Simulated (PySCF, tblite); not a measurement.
**C2H6Cl2GaN: geometry, infrared bands and NMR shifts**

Aim: predict the infrared bands and NMR shifts of C2H6Cl2GaN (`C=[CH][Ga-]([NH3+])([Cl])[Cl]`).

Computed with tblite 0.8.0 and PySCF 2.14.0, with density-fitted response routines of our own, on a single molecule in the gas phase. Atoms count from 0, in the outputs and in this text.

### Step 1. The starting structure

12 atoms, charge 0, multiplicity 1; geometry from: force field or distance geometry start.

Bonds of the start (Å): C0–C1 1.33, C1–Ga2 2.00, Ga2–N3 1.91, Ga2–Cl4 2.20, Ga2–Cl5 2.20, C0–H6 1.08, C0–H7 1.09, C1–H8 1.07, N3–H9 1.03, N3–H10 1.05, N3–H11 1.05.

### Step 2. Geometry optimisation with GFN2-xTB

Job settings and geometry (Å):

```
{"job": {"kind": "relax", "xc": "GFN2-xTB", "basis": "xTB"}, "charge": 0, "multiplicity": 1}
C     -1.880700    -0.249600    -0.836000
C     -1.270300     0.677300    -0.110200
Ga     0.394200     0.230500     0.902300
N      1.728000    -0.349200    -0.332600
Cl     1.096400     2.023900     1.970700
Cl    -0.044300    -1.367300     2.348400
H     -1.503700    -1.256400    -0.904200
H     -2.786600     0.016400    -1.373000
H     -1.654400     1.679000    -0.042500
H      1.895900     0.378100    -1.040500
H      1.412600    -1.234700    -0.800000
H      2.614200    -0.548600     0.191700
```

On the command line:

```
OMP_NUM_THREADS=1 python probes_run.py task.json out
```

This one command runs all jobs of the session in turn.

The log of the run:

```text
step      E/eV     max force
  0    -561.32711    3.228
  1    -561.54517    2.375
  2    -561.72963    1.126
  3    -561.79457    0.646
  4    -561.83088    0.587
  5    -561.85706    0.501
  6    -561.88300    0.422
  7    -561.89829    0.249
  8    -561.90557    0.193
  9    -561.90955    0.161
 10    -561.91531    0.231
 11    -561.92090    0.184
 12    -561.92552    0.271
 13    -561.92948    0.279
 14    -561.93332    0.199
 15    -561.93655    0.150
 16    -561.93905    0.138
 17    -561.94107    0.118
 18    -561.94260    0.105
 19    -561.94346    0.075
 20    -561.94392    0.072
 21    -561.94440    0.086
 22    -561.94525    0.114
 23    -561.94653    0.136
 24    -561.94788    0.115
 25    -561.94883    0.075
 26    -561.94936    0.065
 27    -561.94984    0.063
 28    -561.95050    0.072
 29    -561.95101    0.047
 30    -561.95124    0.037
 31    -561.95134    0.035
 32    -561.95144    0.029
 33    -561.95155    0.028
 34    -561.95165    0.029
 35    -561.95173    0.035
 36    -561.95183    0.037
 37    -561.95199    0.036
 38    -561.95224    0.052
 39    -561.95259    0.068
 40    -561.95304    0.071
 41    -561.95360    0.079
 42    -561.95424    0.078
 43    -561.95496    0.090
 44    -561.95574    0.101
 45    -561.95643    0.076
 46    -561.95692    0.058
 47    -561.95723    0.052
 48    -561.95751    0.065
 49    -561.95792    0.088
 50    -561.95855    0.093
 51    -561.95943    0.086
 52    -561.95915    0.159
 53    -561.96057    0.078
 54    -561.96093    0.074
 55    -561.96144    0.063
 56    -561.96170    0.055
 57    -561.96232    0.042
 58    -561.96247    0.042
 59    -561.96276    0.049
 60    -561.96301    0.047
 61    -561.96330    0.060
 62    -561.96352    0.049
 63    -561.96373    0.045
 64    -561.96393    0.042
 65    -561.96415    0.042
 66    -561.96437    0.042
 67    -561.96464    0.045
 68    -561.96494    0.057
 69    -561.96514    0.039
 70    -561.96527    0.085
 71    -561.96547    0.041
 72    -561.96562    0.031
 73    -561.96583    0.042
 74    -561.96612    0.078
 75    -561.96659    0.104
 76    -561.96715    0.111
 77    -561.96762    0.067
 78    -561.96777    0.064
 79    -561.96795    0.021
 80    -561.96800    0.019
 81    -561.96811    0.022
 82    -561.96820    0.023
 83    -561.96836    0.025
 84    -561.96847    0.027
 85    -561.96856    0.029
 86    -561.96866    0.025
 87    -561.96881    0.026
 88    -561.96894    0.016
 89    -561.96900    0.015
 90    -561.96902    0.014
 91    -561.96903    0.013
 92    -561.96906    0.012
 93    -561.96909    0.016
 94    -561.96914    0.018
 95    -561.96919    0.018
 96    -561.96923    0.015
 97    -561.96929    0.027
 98    -561.96935    0.016
 99    -561.96943    0.030
100    -561.96949    0.020
101    -561.96958    0.030
102    -561.96966    0.018
103    -561.96971    0.019
104    -561.96975    0.014
105    -561.96978    0.011
106    -561.96979    0.009
```

Step by step: (not every step is listed)

| step | energy from step 0 (eV) | largest force (eV/Å) |
| --- | --- | --- |
| 0 | 0.0000 | 3.2276 |
| 1 | -0.2181 | 2.3746 |
| 2 | -0.4025 | 1.1258 |
| 3 | -0.4675 | 0.6461 |
| 4 | -0.5038 | 0.5870 |
| 5 | -0.5300 | 0.5013 |
| 6 | -0.5559 | 0.4221 |
| 7 | -0.5712 | 0.2494 |
| 8 | -0.5785 | 0.1934 |
| 17 | -0.6140 | 0.1176 |
| 26 | -0.6223 | 0.0646 |
| 35 | -0.6246 | 0.0347 |
| 44 | -0.6286 | 0.1010 |
| 53 | -0.6335 | 0.0785 |
| 62 | -0.6364 | 0.0488 |
| 71 | -0.6384 | 0.0413 |
| 80 | -0.6409 | 0.0189 |
| 89 | -0.6419 | 0.0153 |
| 98 | -0.6422 | 0.0162 |
| 101 | -0.6425 | 0.0301 |
| 102 | -0.6426 | 0.0182 |
| 103 | -0.6426 | 0.0188 |
| 104 | -0.6426 | 0.0139 |
| 105 | -0.6427 | 0.0114 |
| 106 | -0.6427 | 0.0094 |

Distances of close pairs at the start and the end, largest changes first:

| bond | before (Å) | after (Å) | change (Å) |
| --- | --- | --- | --- |
| Ga2–N3 | 1.908 | 2.296 | +0.388 |
| Ga2–Cl4 | 2.202 | 2.112 | -0.091 |
| Ga2–Cl5 | 2.199 | 2.110 | -0.089 |
| N3–H10 | 1.050 | 1.017 | -0.033 |
| N3–H11 | 1.049 | 1.019 | -0.030 |
| C1–Ga2 | 1.999 | 2.020 | +0.022 |
| C1–H8 | 1.075 | 1.087 | +0.012 |
| N3–H9 | 1.029 | 1.017 | -0.012 |

The final coordinates are the input of the step that follows.

### Step 3. Vibrational analysis with GFN2-xTB

Job settings and geometry (Å):

```
{"job": {"kind": "ir", "xc": "GFN2-xTB", "basis": "xTB"}, "charge": 0, "multiplicity": 1}
C     -2.182873    -0.239016    -0.665847
C     -1.282046     0.656961    -0.286076
Ga     0.156754     0.229364     1.066487
N      1.916259    -0.246799    -0.329662
Cl     1.120101     1.816100     2.073130
Cl     0.134720    -1.641261     2.041784
H     -2.177067    -1.246643    -0.272421
H     -2.961176    -0.015195    -1.384615
H     -1.332540     1.662873    -0.695902
H      2.151527     0.531226    -0.941027
H      1.738517    -1.070028    -0.899733
H      2.719022    -0.438268     0.267856
```

The log of the run:

```text
mode    cm-1     km/mol
  1      39.7      2.32
  2      65.3      0.36
  3      70.7      2.75
  4      82.1      5.03
  5      96.6      2.24
  6     111.8      3.25
  7     124.1     10.48
  8     239.2     18.71
  9     249.5     10.72
 10     328.8     13.41
 11     356.6      1.07
 12     379.0     47.23
 13     395.6    163.39
 14     434.1     66.38
 15     492.1     71.66
 16     917.1     12.18
 17     975.3     12.32
 18    1028.4     16.31
 19    1191.6    282.95
 20    1223.9     27.42
 21    1394.5      2.03
 22    1482.4     42.94
 23    1485.9     39.25
 24    1631.6      4.13
 25    2971.7     40.00
 26    3031.8     51.22
 27    3057.0     40.48
 28    3355.3     54.71
 29    3383.1     20.46
 30    3396.6      7.03
```

Which atoms move in the most intense modes:

| cm⁻¹ | km/mol | atoms |
| --- | --- | --- |
| 379 | 47.2 | H11 36 %, H9 19 % |
| 396 | 163.4 | H10 32 %, Ga2 20 %, H9 17 % |
| 434 | 66.4 | C1 27 %, H7 23 %, H6 15 %, H11 12 % |
| 492 | 71.7 | C1 56 %, Ga2 20 % |
| 1192 | 282.9 | H11 29 %, H10 28 %, H9 27 %, N3 16 % |
| 1482 | 42.9 | H9 44 %, H10 43 % |
| 3032 | 51.2 | H7 75 %, H6 20 % |
| 3355 | 54.7 | H11 78 % |

### Step 4. Shielding tensors: PBE0/pcSseg-1

The job, as its differences from that of step 3:

```diff
@@ -1,2 +1,2 @@
-{"job": {"kind": "ir", "xc": "GFN2-xTB", "basis": "xTB"}, "charge": 0, "multiplicity": 1}
+{"job": {"kind": "nmr", "xc": "PBE0", "basis": "pcSseg-1"}, "charge": 0, "multiplicity": 1}
 C     -2.182873    -0.239016    -0.665847
```

With the program's defaults for keys left out, this is: GIAO PBE0/pcSseg-1 NMR shielding, non-relativistic, gas phase.

The log of the run:

```text
coarse grid: 50360 points
cycle   1  E = -2978.8557377030  dE = -1.801e-01  |g| = 1.074e+00  |ddm| = 3.238e+00
cycle   2  E = -2978.7825417458  dE =  7.320e-02  |g| = 1.303e+00  |ddm| = 1.419e+00
cycle   3  E = -2978.9816140796  dE = -1.991e-01  |g| = 8.744e-02  |ddm| = 8.890e-01
cycle   4  E = -2978.9826703917  dE = -1.056e-03  |g| = 3.666e-02  |ddm| = 1.163e-01
cycle   5  E = -2978.9829608531  dE = -2.905e-04  |g| = 1.285e-02  |ddm| = 4.025e-02
cycle   6  E = -2978.9830018676  dE = -4.101e-05  |g| = 2.914e-03  |ddm| = 1.194e-02
cycle   7  E = -2978.9830037199  dE = -1.852e-06  |g| = 7.810e-04  |ddm| = 2.384e-03
final grid: 102424 points
cycle   8  E = -2978.9829854793  dE =  6.109e-08  |g| = 1.054e-03  |ddm| = 1.767e-03
cycle   9  E = -2978.9829851983  dE =  2.810e-07  |g| = 1.512e-03  |ddm| = 1.817e-03
cycle  10  E = -2978.9829857328  dE = -5.345e-07  |g| = 1.642e-04  |ddm| = 1.087e-03
cycle  11  E = -2978.9829857396  dE = -6.796e-09  |g| = 1.611e-05  |ddm| = 1.384e-04
cycle  12  E = -2978.9829857396  dE = -5.275e-11  |g| = 4.131e-06  |ddm| = 1.651e-05
converged SCF energy = -2978.9829857396

GIAO shielding tensors (ppm)
atom      isotropic    diamagn.    paramagn.     s11        s22        s33       span
  0 C       42.757     254.831    -212.074    -83.456     48.378    163.350    246.806
  1 C       36.071     260.565    -224.493    -77.764     25.145    160.833    238.597
  2 Ga    1446.990    2638.815   -1191.825   1197.556   1563.873   1579.541    381.986
  3 N      223.447     316.556     -93.109    216.736    224.396    229.210     12.474
  4 Cl     964.052    1149.171    -185.119    885.439    968.771   1037.948    152.508
  5 Cl     989.842    1149.823    -159.982    890.602   1032.849   1046.074    155.472
  6 H       25.374      31.900      -6.525     21.625     23.178     31.320      9.695
  7 H       25.036      28.954      -3.917     21.979     24.132     28.997      7.018
  8 H       24.993      31.857      -6.863     22.150     24.090     28.740      6.590
  9 H       29.841      30.232      -0.391     23.750     25.934     39.838     16.088
 10 H       29.936      30.746      -0.810     23.705     26.368     39.736     16.031
 11 H       29.723      28.841       0.882     24.215     26.948     38.007     13.792
```

Run time: 42 s. Hardware: 1 thread of Arm Neoverse N1, shared host; peak memory 0.84 GiB.

The references, computed at this level on geometries of the same kind, shield at (ppm): 1H TMS 31.72, 13C TMS 186.9, 15N NH3 267.7, 35Cl HCl 950. Their shielding less the atom's gives the shift. The references are single molecules in the gas phase, so shifts against H2O, NH3, PH3, H3PO4 or CFCl3 are not on the usual liquid scales and can be off by tens of ppm. Atoms listed in one row are averaged.

| atoms | environment | σ (ppm) | δ (ppm) |
| --- | --- | --- | --- |
| C1 | alkene CH | 36.1 | 150.9 |
| C0 | terminal =CH2 carbon | 42.8 | 144.2 |
| H8 | hydrogen on an alkene CH | 24.99 | 6.72 |
| H7 | hydrogen on a terminal =CH2 carbon | 25.04 | 6.68 |
| H6 | hydrogen on a terminal =CH2 carbon | 25.37 | 6.34 |
| H9, H10, H11 | hydrogen on a donor nitrogen of a Lewis adduct | 29.83 | 1.88 |
| Ga2 | Ga bonded to C, 2 Cl, N | 1447 | – |
| N3 | donor nitrogen of a Lewis adduct | 223.4 | 44.3 |
| Cl4, Cl5 | chlorine bonded to Ga | 977 | -27 |

Charges from the same density, by scheme (e):

| atoms | Mulliken | IAO | Hirshfeld | ESP fit |
| --- | --- | --- | --- | --- |
| C0 | -0.14 | -0.28 | -0.10 | -0.34 |
| C1 | -0.58 | -0.42 | -0.17 | -0.25 |
| Ga2 | 1.07 | 0.71 | 0.39 | 0.56 |
| N3 | -0.49 | -0.61 | -0.19 | -0.84 |
| Cl4, Cl5 | -0.43 | -0.35 | -0.24 | -0.31 |

Mayer bond orders: C0–C1 1.96, C1–Ga2 0.78, Ga2–N3 0.30, Ga2–Cl4 0.88, Ga2–Cl5 0.87.

### Step 5. Summary of results

```
                                                                quantity                       value
                               strongest single infrared mode (GFN2-xTB)       1192 cm⁻¹, 283 km/mol
                                            zero-point energy (GFN2-xTB)               48.6 kcal/mol
                                  13C shifts against TMS (PBE0/pcSseg-1)            150.9, 144.2 ppm
  1H shifts against TMS (PBE0/pcSseg-1, means over atoms taken as alike)  6.72, 6.68, 6.34, 1.88 ppm
                                  15N shifts against NH3 (PBE0/pcSseg-1)                    44.3 ppm
35Cl shifts against HCl (PBE0/pcSseg-1, means over atoms taken as alike)                     -27 ppm
                                        shieldings of Ga (PBE0/pcSseg-1)              Ga2 1447.0 ppm
```

Over 106 steps the energy fell by 0.643 eV; of the close pairs, Ga2–N3 changed most, 1.908 to 2.296 Å. No mode is imaginary among the 30: a minimum at this level. The strongest single mode, at 1192 cm⁻¹, moves mainly H11, H10 and H9. GFN2-xTB is a fitted tight-binding method: band positions and strengths are rough. Its intensities can rank the bands wrongly. C1 (alkene CH) lies farthest downfield among carbon, at 150.9 ppm; as expected for a trigonal carbon in a double bond. The most deshielded hydrogen is H8 (hydrogen on an alkene CH), at 6.72 ppm: attached to an sp2 carbon and in the plane of the double bond. At PBE0/pcSseg-1: The largest span, 382 ppm, is at Ga2, where the paramagnetic term is -1192 ppm. Spin-orbit coupling is left out, which matters for shieldings and couplings at and beside the heavy atoms.
